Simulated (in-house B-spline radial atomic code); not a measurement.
# Nb¹⁸⁺: excited configurations

Wanted: excitation energies of Nb¹⁸⁺ as differences of total energies (ΔSCF).

The numbers are computed with in-house B-spline radial atomic code version 1 (Dirac-Hartree-Fock, average of configuration, Fermi nucleus, basis-set limit), except any that are marked as measured or tabulated.

### 1 Starting point

```
element       : niobium (Z = 41)
charge        : +18
electrons     : 23
configuration : [Ar] 3d5
Hamiltonian   : Dirac-Coulomb
nucleus       : Fermi, rms radius 4.324 fm
```

The outer shells:

[Ar] 3d5
```
[Ar] core
3d [↑ ][↑ ][↑ ][↑ ][↑ ]
```

The boxes draw the filling by Hund's rule, which heavy ions in jj coupling don't follow; these runs average over all states of the configuration.

Input settings:

```ini
Z = 41
electrons = 23.0
configuration = [Ar] 3d5
hamiltonian = dirac
method = hf
spin_polarised = False
nucleus = fermi
rms_radius = 4.324
mass_number = 93
atomic_mass = 92.90637317
speed_of_light = 137.035999084
```

The reference is known from an earlier run: -3653.892648 hartree in all. Up to eight levels, counted from the top:

```
orbital  occupation  energy (eV)  <r> (bohr)
  2s1/2           2     -3336.54      0.1567
  2p1/2           2     -3103.84      0.1340
  2p3/2           4     -3006.88      0.1384
  3s1/2           2     -1004.36      0.4174
  3p1/2           2      -913.70      0.4084
  3p3/2           4      -895.00      0.4164
  3d3/2           2      -757.77      0.3803
  3d5/2           3      -754.12      0.3828
```

### 2 [Ar] 3d4 4d1

The settings differ from step 1 so:

```diff
@@ -2,3 +2,3 @@
 electrons = 23.0
-configuration = [Ar] 3d5
+configuration = [Ar] 3d4 4d1
 hamiltonian = dirac
```

Main fields of the result record, rounded:

```text
status: converged
iterations: 8
energy [hartree]: {"total": -3639.7801404, "kinetic": 3774.88798807, "nuclear": -8271.38412747, "coulomb": 949.669871641, "exact_exchange": -92.9538726439}
breit [hartree]: {"gaunt": 2.414336, "retardation": -0.2349038, "frequency_dependence": -0.01495994}
qed [hartree]: {"self_energy": 1.664737, "uehling": -0.187194, "wichmann_kroll": 0.002698281}
recoil [hartree]: 0.01571877
total_with_corrections [hartree]: -3636.11970734
orbitals [hartree, bohr; first row names the columns]:
  - ["name", "occ", "eps", "<r>"]
  - ["1s1/2", 2.0, -725.24484, 0.036084]
  - ["2s1/2", 2.0, -123.86908, 0.1566]
  - ["2p1/2", 2.0, -115.32454, 0.13391]
  - ["2p3/2", 4.0, -111.75902, 0.13824]
  - ["3s1/2", 2.0, -37.701029, 0.41429]
  - ["3p1/2", 2.0, -34.36452, 0.40481]
  - ["3p3/2", 4.0, -33.663917, 0.4127]
  - ["3d3/2", 1.6, -28.782953, 0.37399]
  - ["3d5/2", 2.4, -28.645071, 0.37636]
  - ["4d3/2", 0.4, -13.585627, 0.90542]
  - ["4d5/2", 0.6, -13.548678, 0.90836]
sum_r [bohr^k]: {"-1": 201.7422, "1": 6.90397, "2": 3.348776}
energy_minus_base [hartree]: 14.112508
energy_minus_base_with_corrections [hartree]: 14.1087771
```

Wall time 0.55 s (1 thread, shared host).

energy_minus_base is the energy less that of the reference run.

### 3 [Ar] 3d4 7p1

The settings differ from step 2 so:

```diff
@@ -2,3 +2,3 @@
 electrons = 23.0
-configuration = [Ar] 3d4 4d1
+configuration = [Ar] 3d4 7p1
 hamiltonian = dirac
```

Main fields:

```text
status: converged
iterations: 8
energy [hartree]: {"total": -3630.56119528, "kinetic": 3765.71128374, "nuclear": -8234.02073102, "coulomb": 930.533240874, "exact_exchange": -92.78498887}
breit [hartree]: {"gaunt": 2.412893, "retardation": -0.2344961, "frequency_dependence": -0.01498791}
qed [hartree]: {"self_energy": 1.664992, "uehling": -0.187216, "wichmann_kroll": 0.002698602}
recoil [hartree]: 0.01571102
total_with_corrections [hartree]: -3626.90160029
orbitals [hartree, bohr; first row names the columns]:
  - ["name", "occ", "eps", "<r>"]
  - ["1s1/2", 2.0, -726.16814, 0.036085]
  - ["2s1/2", 2.0, -124.78732, 0.15657]
  - ["2p1/2", 2.0, -116.24692, 0.13387]
  - ["2p3/2", 4.0, -112.6804, 0.1382]
  - ["3s1/2", 2.0, -38.510224, 0.4135]
  - ["3p1/2", 2.0, -35.177384, 0.40386]
  - ["3p3/2", 4.0, -34.473435, 0.41168]
  - ["3d3/2", 1.6, -29.602349, 0.37371]
  - ["3d5/2", 2.4, -29.463479, 0.37607]
  - ["7p1/2", 0.33333, -4.3605948, 3.2245]
  - ["7p3/2", 0.66667, -4.3319769, 3.2461]
sum_r [bohr^k]: {"-1": 200.8309, "1": 9.226692, "2": 14.12376}
energy_minus_base [hartree]: 23.3314531
energy_minus_base_with_corrections [hartree]: 23.3268842
```

Run time: 0.93 s. Hardware: 1 thread, shared host.

### 4 Run with [Ar] 3d4 4p1

The settings differ from step 3 so:

```diff
@@ -2,3 +2,3 @@
 electrons = 23.0
-configuration = [Ar] 3d4 7p1
+configuration = [Ar] 3d4 4p1
 hamiltonian = dirac
```

Main fields:

```text
status: converged
iterations: 8
energy [hartree]: {"total": -3641.67926696, "kinetic": 3777.00970389, "nuclear": -8275.67249036, "coulomb": 950.028050967, "exact_exchange": -93.0445314536}
breit [hartree]: {"gaunt": 2.420214, "retardation": -0.2358073, "frequency_dependence": -0.01506477}
qed [hartree]: {"self_energy": 1.664929, "uehling": -0.1871913, "wichmann_kroll": 0.002698264}
recoil [hartree]: 0.01573677
total_with_corrections [hartree]: -3638.01375302
orbitals [hartree, bohr; first row names the columns]:
  - ["name", "occ", "eps", "<r>"]
  - ["1s1/2", 2.0, -725.16599, 0.036086]
  - ["2s1/2", 2.0, -123.86396, 0.15661]
  - ["2p1/2", 2.0, -115.31431, 0.13391]
  - ["2p3/2", 4.0, -111.75011, 0.13824]
  - ["3s1/2", 2.0, -37.698088, 0.41419]
  - ["3p1/2", 2.0, -34.367261, 0.40462]
  - ["3p3/2", 4.0, -33.66616, 0.41251]
  - ["3d3/2", 1.6, -28.769886, 0.37484]
  - ["3d5/2", 2.4, -28.631876, 0.37721]
  - ["4p1/2", 0.33333, -15.593447, 0.87956]
  - ["4p3/2", 0.66667, -15.397977, 0.89139]
sum_r [bohr^k]: {"-1": 201.8468, "1": 6.886306, "2": 3.302747}
energy_minus_base [hartree]: 12.2133814
energy_minus_base_with_corrections [hartree]: 12.2147315
```

Run time: 0.58 s. Hardware: 1 thread, shared host.

### 5 [Ar] 3d4 6d1

The settings differ from step 4 so:

```diff
@@ -2,3 +2,3 @@
 electrons = 23.0
-configuration = [Ar] 3d4 4p1
+configuration = [Ar] 3d4 6d1
 hamiltonian = dirac
```

Main fields:

```text
status: converged
iterations: 8
energy [hartree]: {"total": -3631.83828717, "kinetic": 3766.9561364, "nuclear": -8239.70028117, "coulomb": 933.703316068, "exact_exchange": -92.7974584539}
breit [hartree]: {"gaunt": 2.412359, "retardation": -0.2344438, "frequency_dependence": -0.01497084}
qed [hartree]: {"self_energy": 1.664937, "uehling": -0.1872136, "wichmann_kroll": 0.002698564}
recoil [hartree]: 0.01571217
total_with_corrections [hartree]: -3628.17920885
orbitals [hartree, bohr; first row names the columns]:
  - ["name", "occ", "eps", "<r>"]
  - ["1s1/2", 2.0, -726.02482, 0.036085]
  - ["2s1/2", 2.0, -124.63611, 0.15657]
  - ["2p1/2", 2.0, -116.09573, 0.13388]
  - ["2p3/2", 4.0, -112.52917, 0.13821]
  - ["3s1/2", 2.0, -38.372496, 0.4136]
  - ["3p1/2", 2.0, -35.038653, 0.40399]
  - ["3p3/2", 4.0, -34.335169, 0.41182]
  - ["3d3/2", 1.6, -29.463398, 0.37377]
  - ["3d5/2", 2.4, -29.32466, 0.37614]
  - ["6d3/2", 0.4, -5.624638, 2.383]
  - ["6d5/2", 0.6, -5.6149426, 2.3874]
sum_r [bohr^k]: {"-1": 200.9694, "1": 8.37476, "2": 8.820388}
energy_minus_base [hartree]: 22.0543612
energy_minus_base_with_corrections [hartree]: 22.0492756
```

Wall time 0.96 s (1 thread, shared host).

### 6 [Ne] 3s2 3p5 3d5 4s1

The settings differ from step 5 so:

```diff
@@ -2,3 +2,3 @@
 electrons = 23.0
-configuration = [Ar] 3d4 6d1
+configuration = [Ne] 3s2 3p5 3d5 4s1
 hamiltonian = dirac
```

Main fields:

```text
status: converged
iterations: 8
energy [hartree]: {"total": -3637.55493854, "kinetic": 3772.48823901, "nuclear": -8269.23282716, "coulomb": 950.738886041, "exact_exchange": -91.5492364281}
breit [hartree]: {"gaunt": 2.397852, "retardation": -0.2320784, "frequency_dependence": -0.01456627}
qed [hartree]: {"self_energy": 1.669033, "uehling": -0.1877172, "wichmann_kroll": 0.002705695}
recoil [hartree]: 0.0157168
total_with_corrections [hartree]: -3633.90399256
orbitals [hartree, bohr; first row names the columns]:
  - ["name", "occ", "eps", "<r>"]
  - ["1s1/2", 2.0, -725.31361, 0.03608]
  - ["2s1/2", 2.0, -123.72998, 0.15655]
  - ["2p1/2", 2.0, -115.18195, 0.13407]
  - ["2p3/2", 4.0, -111.6126, 0.13842]
  - ["3s1/2", 2.0, -37.503762, 0.41467]
  - ["3p1/2", 1.6667, -34.310236, 0.40496]
  - ["3p3/2", 3.3333, -33.613992, 0.41284]
  - ["3d3/2", 2.0, -28.584629, 0.37585]
  - ["3d5/2", 3.0, -28.448299, 0.37823]
  - ["4s1/2", 1.0, -16.711771, 0.86654]
sum_r [bohr^k]: {"-1": 201.6897, "1": 6.84044, "2": 3.236664}
energy_minus_base [hartree]: 16.3377098
energy_minus_base_with_corrections [hartree]: 16.3244919
```

It took 0.59 s on 1 thread, shared host.

### 7 Energies above the reference

| net move | configuration | energy above the reference (eV) | with Breit, QED, recoil (eV) | largest <r> (bohr) |
| --- | --- | --- | --- | --- |
| 3d → 4p | [Ar] 3d4 4p1 | 332.34 | 332.38 | 0.891 |
| 3d → 4d | [Ar] 3d4 4d1 | 384.02 | 383.92 | 0.908 |
| 3p → 4s | [Ne] 3s2 3p5 3d5 4s1 | 444.57 | 444.21 | 0.867 |
| 3d → 6d | [Ar] 3d4 6d1 | 600.13 | 599.99 | 2.39 |
| 3d → 7p | [Ar] 3d4 7p1 | 634.88 | 634.76 | 3.25 |

Quantum defects of the promoted electron, δ = n − ζ/√(−2ε) with ζ = 19 and ε its orbital energy in hartree:

| promotion | δ |
| --- | --- |
| 3d → 4p | 0.583 |
| 3d → 4d | 0.352 |
| 3p → 4s | 0.714 |
| 3d → 6d | 0.332 |
| 3d → 7p | 0.552 |

**Reading.** At the bottom stands 3d → 4p (332.34 eV), at the top 3d → 7p (634.88 eV). Two partly filled shells share a symmetry and can mix in the average, which may lower the energy, for: 3d → 4d; 3d → 6d. These are averages over configurations, without correlation, not spectroscopic levels.
